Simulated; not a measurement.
# SrCd2Sb2: one candidate structure, part 3 of 3

Aim: relax SrCd2Sb2 from this start, ThCr2Si2 type (I4/mmm, No. 139), and see where it ends.

DFT PBE, scalar-relativistic, plane waves, PAW.

### 4 Relaxing cell and atoms

The input, input.yaml:

```yaml
crystal:
  lattice:
    - [-2.2552028836, 2.2552028836, 7.3980479336]
    - [2.2552028836, -2.2552028836, 7.3980479336]
    - [2.2552028836, 2.2552028836, -7.3980479336]
  atoms:
    - { symbol: Sr, position: [0.0, 0.0, 0.0] }
    - { symbol: Cd, position: [0.25, 0.75, 0.5] }
    - { symbol: Cd, position: [0.75, 0.25, 0.5] }
    - { symbol: Sb, position: [0.6175417288, 0.6175417288, 0.0] }
    - { symbol: Sb, position: [0.3824582712, 0.3824582712, 0.0] }
basis:
  ecutwfc: 420
kpoints:
  mp_grid: { grid: [12, 12, 12] }
hamiltonian:
  xc: pbe
scf:
  occupations: { method: gaussian, width: 0.1 }
output:
  forces: true
  stress: true
  eigenvalues: true
relax:
  adjacent_minimum: "off"
  f_tol: 0.01
  max_steps: 80
  cell: { stress_tol: 0.05 }
```

Started as:

```console
dft run input.yaml --threads 1 --pin off --max-ram 2560MiB --backend cpu --events-out ev --progress --plain --runs-dir out
```

The program printed:

```text
Warning: RAYON_NUM_THREADS=1 ignored (pool sized by the plan → 1); use --threads N
basis.fft_grid_basis auto: the FFT boxes are laid along the combinations [[1, 0, 1], [0, 1, 1], [0, 0, 1]] of the cell's own vectors, 4.510, 4.510 and 8.056 Å long. The dense box has 32×32×54 points. Along the cell's own vectors, as sized, it would have 54×54×54, 2.85 times as many. Of the 16 symmetry operations that the crystal satisfies within crystal.symmetry.tolerance (time reversal apart; of a slab, those that keep its plane) the dense box along the cell's own vectors carries 16, and the one as laid loses 12 of those. basis.fft_grid_basis: typed keeps the cell's own vectors: state it where this run's energies or levels are differenced outside the engine with another run's, or held beside a run that keeps those vectors.
Engine: dft, aarch64-unknown-linux-gnu
Pseudopotentials: kind: paw
Pseudopotential: Sr, paw, valence charge 10, recommended cutoff 420 eV (normal), Sr.paw
Pseudopotential: Cd, paw, valence charge 20, recommended cutoff 420 eV (normal), Cd.paw
Pseudopotential: Sb, paw, valence charge 15, recommended cutoff 420 eV (normal), Sb.paw
Functional definition: PBE
  parameter kappa = 0.804
  parameter beta = 0.06672455060314922
  exchange = pbe_x(kappa = kappa, mu = beta*pi^2/3)
  correlation = pbe_c(beta = beta)
Crystal: 5 atoms, lattice volume = 150.504 Å³
Basis set: ecut = 420 eV, 2961 PW (Γ), FFT grids on a1+a3, a2+a3, a3, exchange–correlation on 64×64×108 points (8 copies of the dense FFT grid, shifted against one another)
Bands: 48, of which v1, the nominal top of the filled ones, is band 40 counted from 1 (39 counted from 0)
Symmetry: 16 space group operations
Space group: I4/mmm (ITA 139), of the structure as read, at distance tolerance 5.3e-5 Å
k-points: 163 of 1728
Non-local potential: Sr, projectors of the file, l = 0: 3, l = 1: 2, l = 2: 2
Non-local potential: Cd, projectors of the file, l = 0: 3, l = 1: 2, l = 2: 2, l = 3: 1
Non-local potential: Sb, projectors of the file, l = 0: 2, l = 1: 2, l = 2: 2, l = 3: 2
PAW form: soft (Blöchl's): semilocal exchange-correlation on the pseudo side does not see the compensation charge
PAW one-centre angular grid: Sr, 110 points (default); XC on 64 Gauss nodes
PAW one-centre angular grid: Cd, 590 points (default); XC on 64 Gauss nodes
PAW one-centre angular grid: Sb, 590 points (default); XC on 64 Gauss nodes
Initial density: superposition of atomic densities (neutral atoms: chi_scale 0, normalization atom), corrected by the library's trained network
Initial wavefunctions: pseudopotential atomic-orbital guess
Functional: x = pbe(κ = 0.804, μ = 0.2195149727645171), c = pbe(β = 0.06672455060314922)
SCF iter   1: F=—  HF=-33024.198505 eV  |F-HF|=—  |Δ(HF+E_count)|=         —  Δρ=2.34e-3  dr2=4.95e-2  ethr=1.77e-3  ⟨swp⟩=8.7  Hψ=34142  notcnv=0
preconditioner: auto → Kerker (q_TF=auto, 2.456 Å⁻¹)  [metal: Δε(μ)=0.066 eV  Ē_g=11.262 eV  σ=0.100 eV  W_gap=0.34  n_scr=32 (ndim 8)  ℏωp=19.6 eV  f_vac=0.018  D(μ)=0.57/eV (n_scr^D=0)]
SCF iter   2: F=—  HF=-33024.197873 eV  |F-HF|=—  |Δ(HF+E_count)|=   6.32e-4  Δρ=1.51e-3  dr2=1.84e-2  ethr=6.18e-5  ⟨swp⟩=2.0  Hψ=10485  notcnv=0
SCF iter   3: F=—  HF=-33024.195128 eV  |F-HF|=—  |Δ(HF+E_count)|=   2.75e-3  Δρ=5.77e-4  dr2=2.40e-3  ethr=2.30e-5  ⟨swp⟩=2.0  Hψ=8258  notcnv=0
SCF iter   4: F=—  HF=-33024.194786 eV  |F-HF|=—  |Δ(HF+E_count)|=   3.42e-4  Δρ=2.39e-4  dr2=2.58e-4  ethr=3.00e-6  ⟨swp⟩=2.0  Hψ=8607  notcnv=0
SCF iter   5: F=—  HF=-33024.194775 eV  |F-HF|=—  |Δ(HF+E_count)|=   1.07e-5  Δρ=1.29e-4  dr2=5.49e-5  ethr=3.22e-7  ⟨swp⟩=2.1  Hψ=9536  notcnv=0
SCF iter   6: F=—  HF=-33024.194821 eV  |F-HF|=—  |Δ(HF+E_count)|=   4.51e-5  Δρ=4.04e-5  dr2=6.52e-6  ethr=6.87e-8  ⟨swp⟩=2.0  Hψ=10536  notcnv=0
SCF iter   7: F=—  HF=-33024.194822 eV  |F-HF|=—  |Δ(HF+E_count)|=   9.14e-7  Δρ=1.95e-5  dr2=1.06e-6  ethr=8.15e-9  ⟨swp⟩=2.4  Hψ=11573  notcnv=0
SCF iter   8: F=-33024.194822 eV  HF=-33024.194822 eV  |F-HF|=8.41e-9  |Δ(HF+E_count)|=   7.32e-8  Δρ=5.00e-6  dr2=8.01e-8  ethr=1.25e-10  ⟨swp⟩=9.5  Hψ=41603  notcnv=0
SCF 1 converged in 8 iterations: F = -33024.194822 eV  dr2 = 8.01e-8
relax step   1: F+E_penalty+E_count = -33024.19482158 eV  Δ(F+E_penalty+E_count) = +0.000e0 eV  max|allowed force component| = 2.612e-2 eV/Å  Δτ_max = 0.0000 Å  P = +0.041 GPa  Ω = 150.504 Å³  (8 SCF iters, dr2 threshold 1.00e-7 eV, accepted)
Crystal: 5 atoms, lattice volume = 150.730 Å³
Initial density: handed on by an earlier stage of this run
Initial wavefunctions: those handed on with the density
iter 1 solved again at ethr=1.98e-7 eV; its pass at ethr=3.10e-3 eV (dr2=1.58e-4 eV) is discarded
SCF iter   1: F=—  HF=-33024.195081 eV  |F-HF|=—  |Δ(HF+E_count)|=         —  Δρ=2.41e-4  dr2=1.38e-4  ethr=1.98e-7  ⟨swp⟩=3.0  Hψ=37499  notcnv=0
preconditioner: auto → LDOS  [metal: Δε(μ)=0.023 eV  Ē_g=11.235 eV  σ=0.100 eV  W_gap=0.13  n_scr=32 (ndim 8)  ℏωp=19.6 eV  f_vac=0.016  D(μ)=0.60/eV (n_scr^D=2)  β→1.0]
SCF iter   2: F=—  HF=-33024.195080 eV  |F-HF|=—  |Δ(HF+E_count)|=   1.15e-6  Δρ=1.41e-4  dr2=5.35e-5  ethr=1.72e-7  ⟨swp⟩=2.2  Hψ=12931  notcnv=0
SCF iter   3: F=—  HF=-33024.195101 eV  |F-HF|=—  |Δ(HF+E_count)|=   2.10e-5  Δρ=2.66e-5  dr2=3.56e-6  ethr=6.69e-8  ⟨swp⟩=2.0  Hψ=12887  notcnv=0
SCF iter   4: F=—  HF=-33024.195086 eV  |F-HF|=—  |Δ(HF+E_count)|=   1.53e-5  Δρ=9.02e-6  dr2=4.24e-7  ethr=4.45e-9  ⟨swp⟩=2.0  Hψ=12880  notcnv=0
SCF iter   5: F=-33024.195085 eV  HF=-33024.195085 eV  |F-HF|=4.77e-9  |Δ(HF+E_count)|=   6.03e-8  Δρ=2.27e-6  dr2=1.15e-8  ethr=5.33e-11  ⟨swp⟩=4.9  Hψ=31103  notcnv=0
SCF 2 converged in 5 iterations: F = -33024.195085 eV  dr2 = 1.15e-8
relax step   2: F+E_penalty+E_count = -33024.19508545 eV  Δ(F+E_penalty+E_count) = -2.639e-4 eV  max|allowed force component| = 3.864e-6 eV/Å  Δτ_max = 0.0065 Å  P = +0.025 GPa  Ω = 150.730 Å³  energy of the carried Pulay correction = -4.547e-5 eV  (5 SCF iters, dr2 threshold 4.27e-8 eV, accepted)
Crystal: 5 atoms, lattice volume = 150.848 Å³
iter 1 solved again at ethr=1.91e-8 eV; its pass at ethr=3.10e-3 eV (dr2=1.53e-5 eV) is discarded
SCF iter   1: F=—  HF=-33024.195036 eV  |F-HF|=—  |Δ(HF+E_count)|=         —  Δρ=4.93e-5  dr2=9.73e-6  ethr=1.91e-8  ⟨swp⟩=3.0  Hψ=37117  notcnv=0
preconditioner: auto → LDOS  [metal: Δε(μ)=0.018 eV  Ē_g=11.232 eV  σ=0.100 eV  W_gap=0.10  n_scr=32 (ndim 8)  ℏωp=19.6 eV  f_vac=0.016  D(μ)=0.61/eV (n_scr^D=2)  β→1.0]
SCF iter   2: F=—  HF=-33024.195085 eV  |F-HF|=—  |Δ(HF+E_count)|=   4.92e-5  Δρ=3.54e-5  dr2=1.01e-5  ethr=1.22e-8  ⟨swp⟩=2.0  Hψ=11243  notcnv=0
SCF iter   3: F=—  HF=-33024.195081 eV  |F-HF|=—  |Δ(HF+E_count)|=   3.40e-6  Δρ=1.64e-5  dr2=1.30e-6  ethr=1.22e-8  ⟨swp⟩=2.4  Hψ=11342  notcnv=0
SCF iter   4: F=—  HF=-33024.195085 eV  |F-HF|=—  |Δ(HF+E_count)|=   4.03e-6  Δρ=2.24e-6  dr2=8.17e-9  ethr=1.01e-11  ⟨swp⟩=4.9  Hψ=38952  notcnv=0
SCF iter   5: F=-33024.195085 eV  HF=-33024.195085 eV  |F-HF|=1.24e-10  |Δ(HF+E_count)|=   2.18e-9  Δρ=4.89e-7  dr2=4.08e-10  ethr=1.01e-11  ⟨swp⟩=5.0  Hψ=27759  notcnv=0
SCF 3 converged in 5 iterations: F = -33024.195085 eV  dr2 = 4.08e-10
relax step   3: F+E_penalty+E_count = -33024.19508533 eV  Δ(F+E_penalty+E_count) = +1.147e-7 eV  max|allowed force component| = 7.720e-4 eV/Å  Δτ_max = 0.0008 Å  P = -0.004 GPa  Ω = 150.848 Å³  energy of the carried Pulay correction = -6.910e-5 eV  (5 SCF iters, dr2 threshold 8.09e-9 eV, accepted)
Initial wavefunctions: pseudopotential atomic-orbital guess (no wavefunctions were taken with the density)
iter 1 solved again at ethr=1.40e-6 eV; its pass at ethr=3.10e-3 eV (dr2=1.12e-3 eV) is discarded
SCF iter   1: F=—  HF=-33024.195108 eV  |F-HF|=—  |Δ(HF+E_count)|=         —  Δρ=5.93e-6  dr2=1.67e-8  ethr=1.40e-6  ⟨swp⟩=3.1  Hψ=52984  notcnv=0
eigensolver tolerance schedule: the retry pair's looser diagonalisation over-reported the residual by 66728.12 of it (diagonalisation noise at an unbounded share of the residual, at the tolerance the schedule requests for it); recorded, not acted on — ethr = c·dr2/N_el stays at c = 1.0e-1
preconditioner: auto → LDOS  [metal: Δε(μ)=0.017 eV  Ē_g=11.231 eV  σ=0.100 eV  W_gap=0.10  n_scr=32 (ndim 8)  ℏωp=19.6 eV  f_vac=0.016  D(μ)=0.61/eV (n_scr^D=2)  β→1.0]
SCF iter   2: F=—  HF=-33024.195155 eV  |F-HF|=—  |Δ(HF+E_count)|=   4.73e-5  Δρ=4.78e-6  dr2=3.03e-8  ethr=2.09e-11  ⟨swp⟩=5.3  Hψ=26320  notcnv=0
SCF iter   3: F=—  HF=-33024.195155 eV  |F-HF|=—  |Δ(HF+E_count)|=   1.08e-8  Δρ=1.39e-6  dr2=1.43e-9  ethr=2.09e-11  ⟨swp⟩=2.0  Hψ=14288  notcnv=0
SCF iter   4: F=—  HF=-33024.195155 eV  |F-HF|=—  |Δ(HF+E_count)|=  8.00e-11  Δρ=6.97e-7  dr2=8.11e-10  ethr=1.78e-12  ⟨swp⟩=2.0  Hψ=13987  notcnv=0
SCF iter   5: F=—  HF=-33024.195155 eV  |F-HF|=—  |Δ(HF+E_count)|=  1.82e-10  Δρ=2.11e-7  dr2=9.30e-11  ethr=1.01e-12  ⟨swp⟩=2.0  Hψ=12880  notcnv=0
SCF iter   6: F=-33024.195155 eV  HF=-33024.195155 eV  |F-HF|=1.46e-11  |Δ(HF+E_count)|=  3.64e-11  Δρ=2.64e-8  dr2=2.06e-12  ethr=1.00e-12  ⟨swp⟩=6.4  Hψ=30019  notcnv=0
SCF 4 converged in 6 iterations: F = -33024.195155 eV  dr2 = 2.06e-12
relax step   4: F+E_penalty+E_count = -33024.19515532 eV  Δ(F+E_penalty+E_count) = -6.999e-5 eV  max|allowed force component| = 7.804e-4 eV/Å  Δτ_max = 0.0000 Å  P = -0.004 GPa  Ω = 150.848 Å³  stress off target by 5.41e-3 GPa  SCF on the basis re-selected at this cell (its energy is not comparable with the rows above)  (6 SCF iters)
basis re-selected at this cell: Δ(F+E_penalty+E_count) = -6.999e-5 eV, ΔP = -0.000 GPa vs the last step (what re-selecting the basis moved, of the pressure what is left beyond the Pulay correction that the steps carried, after the strain that the cell walked since its last selection, with what the two solves' SCF thresholds leave and, on support functions, any second-order correction that the steps lacked; it is no measure of the basis error at this ecutwfc). This SCF's stress stands 5.41e-3 GPa from its target on what of the cell is left free (relax.cell.stress_tol is 5.00e-2 GPa) and its largest allowed force component is 7.80e-4 eV/Å (relax.f_tol is 1.00e-2 eV/Å): within both
SCF converged after 6 iterations
Free energy (F): -33024.195155 eV
Harris-Foulkes:  -33024.195155 eV  (|F-HF|=1.46e-11)
Internal energy: -33024.192103 eV  (E = F + TS)
E sigma→0 (E₀):  -33024.193629 eV
Entropy (-TS):   -0.003052 eV (-0.610 meV/atom)
Fermi energy:    10.086881 eV
--- Per-component energies (eV) ---
  E_band       = -1382.985003
  E_kinetic    = 1667.272938
  E_local      = -12738.458413  (includes V_loc(G=0)·N_el)
  E_nonlocal   = 992.022714
  E_hartree    = 5802.230319
  E_xc         = -803.703943
  E_vxc        = -797.969467  (∫ρ·V_xc dr)
  E_paw        = -20011.860140  (= ΣΔE_a)
  E_vpaw       = -2110.313581  (= ΣTr[D̂ρ^β])
  E_aug_tail   = 0.000023  (compensation charges beyond the density's cutoff)
  E_ewald      = -7931.695601
  E_smearing   = -0.003052  (= −TS)
  E_closure    = 0.000000  (closes the sum)
  Σ components = -33024.195155   (vs F -33024.195155, Δ=0.00e0)
--- Forces (eV/Å), atoms counted from 1 ---
  atom   1  Sr     0.00000000     0.00000000     0.00000000
  atom   2  Cd     0.00000000     0.00000000     0.00000000
  atom   3  Cd     0.00000000     0.00000000     0.00000000
  atom   4  Sb     0.00000000    -0.00000000     0.00078041
  atom   5  Sb     0.00000000    -0.00000000    -0.00078041
  max |Σ_I F_I| component: 4.16e-17 eV/Å
--- Stress (GPa, compression-positive) ---
       -0.003627       0.000000       0.000000
        0.000000      -0.003627       0.000000
        0.000000      -0.000000      -0.005412
  P = ⅓ Tr σ = -0.0042 GPa (-0.042 kbar)
--- Band table (eV; the first three rows and the last of 163) ---
  k-point 0: bands = ["-93.0238", "-93.0225", "-54.0921", "-54.0921", "-54.0787", "-54.0787", "-54.0691", "-54.0669", "-26.4873", "-18.6000", "-18.5828", "-18.5828", "-18.5765", "-18.5761", "-18.5761", "-18.5208", "-18.5206", "-18.5184", "-18.5176", "-8.4925", "-8.4291", "-8.4291", "-0.4038", "0.0655", "0.5187", "0.7689", "0.8422", "0.8422", "1.2104", "1.2104", "1.2851", "1.3762", "1.6584", "1.6794", "4.5510", "8.3601", "8.3601", "9.5351", "9.5351", "10.3888", "10.4228", "10.7110", "10.7859", "11.9351", "12.6385", "13.2332", "13.2332", "13.5354"]
  k-point 1: bands = ["-93.0237", "-93.0225", "-54.0922", "-54.0911", "-54.0797", "-54.0787", "-54.0690", "-54.0670", "-26.4870", "-18.5999", "-18.5828", "-18.5828", "-18.5764", "-18.5761", "-18.5761", "-18.5205", "-18.5203", "-18.5185", "-18.5176", "-8.4911", "-8.4341", "-8.4328", "-0.3506", "0.0856", "0.5460", "0.7939", "0.8602", "0.8675", "1.1286", "1.2135", "1.2715", "1.3569", "1.6079", "1.7788", "4.6137", "7.9321", "8.1818", "8.8866", "9.1034", "10.3078", "11.0268", "11.2293", "11.2987", "12.1981", "12.7053", "13.2021", "13.5691", "13.6317"]
  k-point 2: bands = ["-93.0236", "-93.0226", "-54.0924", "-54.0885", "-54.0824", "-54.0785", "-54.0688", "-54.0672", "-26.4862", "-18.5996", "-18.5830", "-18.5829", "-18.5763", "-18.5761", "-18.5761", "-18.5199", "-18.5196", "-18.5187", "-18.5179", "-8.4875", "-8.4467", "-8.4430", "-0.2228", "0.1350", "0.6037", "0.8685", "0.9380", "0.9465", "1.0012", "1.2201", "1.2221", "1.3050", "1.4843", "1.9627", "4.7706", "7.2120", "7.7910", "8.1344", "8.4573", "10.1293", "11.4238", "11.8407", "12.0811", "12.7436", "12.8480", "13.5571", "13.5658", "13.6361"]
  k-point 162: bands = ["-93.0238", "-93.0225", "-54.0921", "-54.0921", "-54.0787", "-54.0787", "-54.0691", "-54.0669", "-26.4873", "-18.5999", "-18.5829", "-18.5829", "-18.5765", "-18.5760", "-18.5760", "-18.5213", "-18.5201", "-18.5182", "-18.5178", "-8.4931", "-8.4291", "-8.4291", "-0.1837", "0.0266", "0.5187", "0.7986", "0.8419", "0.8419", "1.0926", "1.2100", "1.2100", "1.2843", "1.3762", "1.6584", "6.3145", "7.1384", "8.2526", "8.2526", "9.8227", "9.8227", "10.1810", "10.9122", "12.0493", "12.5594", "13.0465", "13.0465", "13.2649", "13.5324"]
--- Relaxed structure (3 steps of the walk, 3 accepted, 1 SCFs on fresh bases) ---
  F+E_penalty+E_count = -33024.19515532 eV   max|allowed force component| = 7.804e-4 eV/Å   (the final SCF, on the basis selected at the relaxed cell)
  cell:  # Å, volume = 150.8481 Å³
    - [-2.254674801656248, 2.254674801656248, 7.418430340768242]
    - [2.254674801656248, -2.254674801656248, 7.418430340768242]
    - [2.254674801656248, 2.254674801656248, -7.418430340768242]
  atoms:
    - { symbol: Sr, position: [3.224154264579648e-20, 3.2241542645796506e-20, 2.241734497938496e-35] }
    - { symbol: Cd, position: [0.25, 0.75, 0.5] }
    - { symbol: Cd, position: [0.75, 0.25, 0.5] }
    - { symbol: Sb, position: [0.6180402517462165, 0.6180402517462165, -5.155870667879935e-35] }
    - { symbol: Sb, position: [0.38195974825378337, 0.38195974825378337, -4.7137045837848057e-35] }
```

It took 5.7 min on 1 thread of Arm Neoverse V1, shared host; peak memory 0.97 GiB.

Step by step:

```csv
step,energy from step 1 (eV/cell),largest force component (eV/Å),pressure (GPa),volume (Å³)
1,0.0000,0.0261,0.04,150.50
2,-0.0003,0.0000,0.03,150.73
3,-0.0003,0.0008,0.00,150.85
4,-0.0003,0.0008,0.00,150.85
```

Step 1 is the start. Step 4 repeats the geometry before it on a plane-wave basis chosen anew for that cell, so its energy need not be comparable with the rows above.

Lengths and angles in the start's conventional setting:

|  | before | after | change |
| --- | --- | --- | --- |
| a (Å) | 4.510 | 4.509 | 0.0 % |
| b (Å) | 4.510 | 4.509 | 0.0 % |
| c (Å) | 14.796 | 14.837 | +0.3 % |
| volume (Å³/atom) | 30.10 | 30.17 | +0.2 % |
| shortest distance (Å) | 2.988 | 2.986 | -0.1 % |
| space group (0.01 Å) | I4/mmm | I4/mmm | same |

Forces and stress were held to the start's 16 operations: a distortion of lower symmetry was not tested.

### 5 Changing settings: occupations.width 0.005

The input, input.yaml:

```yaml
crystal:
  lattice:
    - [-2.2546748017, 2.2546748017, 7.4184303408]
    - [2.2546748017, -2.2546748017, 7.4184303408]
    - [2.2546748017, 2.2546748017, -7.4184303408]
  atoms:
    - { symbol: Sr, position: [0.0, 0.0, 0.0] }
    - { symbol: Cd, position: [0.25, 0.75, 0.5] }
    - { symbol: Cd, position: [0.75, 0.25, 0.5] }
    - { symbol: Sb, position: [0.6180402517, 0.6180402517, 0.0] }
    - { symbol: Sb, position: [0.3819597483, 0.3819597483, 0.0] }
basis:
  ecutwfc: 420
kpoints:
  mp_grid: { grid: [12, 12, 12] }
hamiltonian:
  xc: pbe
scf:
  occupations: { method: gaussian, width: 0.005 }
output:
  forces: true
  eigenvalues: true
  stress: true
```

Started as:

```console
dft run input.yaml --threads 1 --pin off --max-ram 2560MiB --backend cpu --events-out ev --progress --plain --runs-dir out
```

The program printed (excerpt; [...] marks lines left out):

```text
Warning: RAYON_NUM_THREADS=1 ignored (pool sized by the plan → 1); use --threads N
[...]
Pseudopotentials: kind: paw
Pseudopotential: Sr, paw, valence charge 10, recommended cutoff 420 eV (normal), Sr.paw
Pseudopotential: Cd, paw, valence charge 20, recommended cutoff 420 eV (normal), Cd.paw
Pseudopotential: Sb, paw, valence charge 15, recommended cutoff 420 eV (normal), Sb.paw
Functional definition: PBE
[...]
Crystal: 5 atoms, lattice volume = 150.848 Å³
[...]
  atom   2  Cd     0.00000000    -0.00000000     0.00000000
  atom   3  Cd     0.00000000     0.00000000     0.00000000
  atom   4  Sb     0.00000000     0.00000000    -0.00006552
  atom   5  Sb     0.00000000     0.00000000     0.00006552
[...]
--- Stress (GPa, compression-positive) ---
        0.023044       0.000000       0.000000
        0.000000       0.023044       0.000000
        0.000000       0.000000      -0.069209
  P = ⅓ Tr σ = -0.0077 GPa (-0.077 kbar)
--- Band table (eV; the first three rows and the last of 163) ---
[...]
```

Run time: 72 s. Hardware: 1 thread of Arm Neoverse V1, shared host; peak memory 0.93 GiB.

| run | ending | energy change | pressure (GPa) | gap (eV) | force (eV/Å) | cycles | time |
| --- | --- | --- | --- | --- | --- | --- | --- |
| step 4 | converged | 0 | 0.0 | 0.00 | 0.00 | - | 5.7 min |
| variant | converged | 0.0 meV/atom (σ→0) | 0.0 | 0.00 | 0.00 | 7 | 72 s |

Changing the smearing hardly moves the energy: 0.0 meV/atom.

### 6 Results

What follows sums up all 3 parts. Changes of volume or cell count from the first structure of part 1.

Formation energies count from the elements, computed with the same settings in runs not shown here.

```
                          quantity                                                                       value
               cell (conventional)  a = 4.509 Å, b = 4.509 Å, c = 14.837 Å, α = 90.00°, β = 90.00°, γ = 90.00°
                       space group                                                            I4/mmm (No. 139)
                            volume                                                               30.17 Å³/atom
                   gap on the mesh                                                                none (metal)
formation energy from the elements                                                              -0.418 eV/atom
```

The space group stayed I4/mmm, and from the first guess the volume went from 29.77 to 30.17 Å³/atom. With -0.42 eV/atom it lies under the elements, which doesn't yet make it stable against other compounds of them. Spin-orbit coupling is left out for Sb.
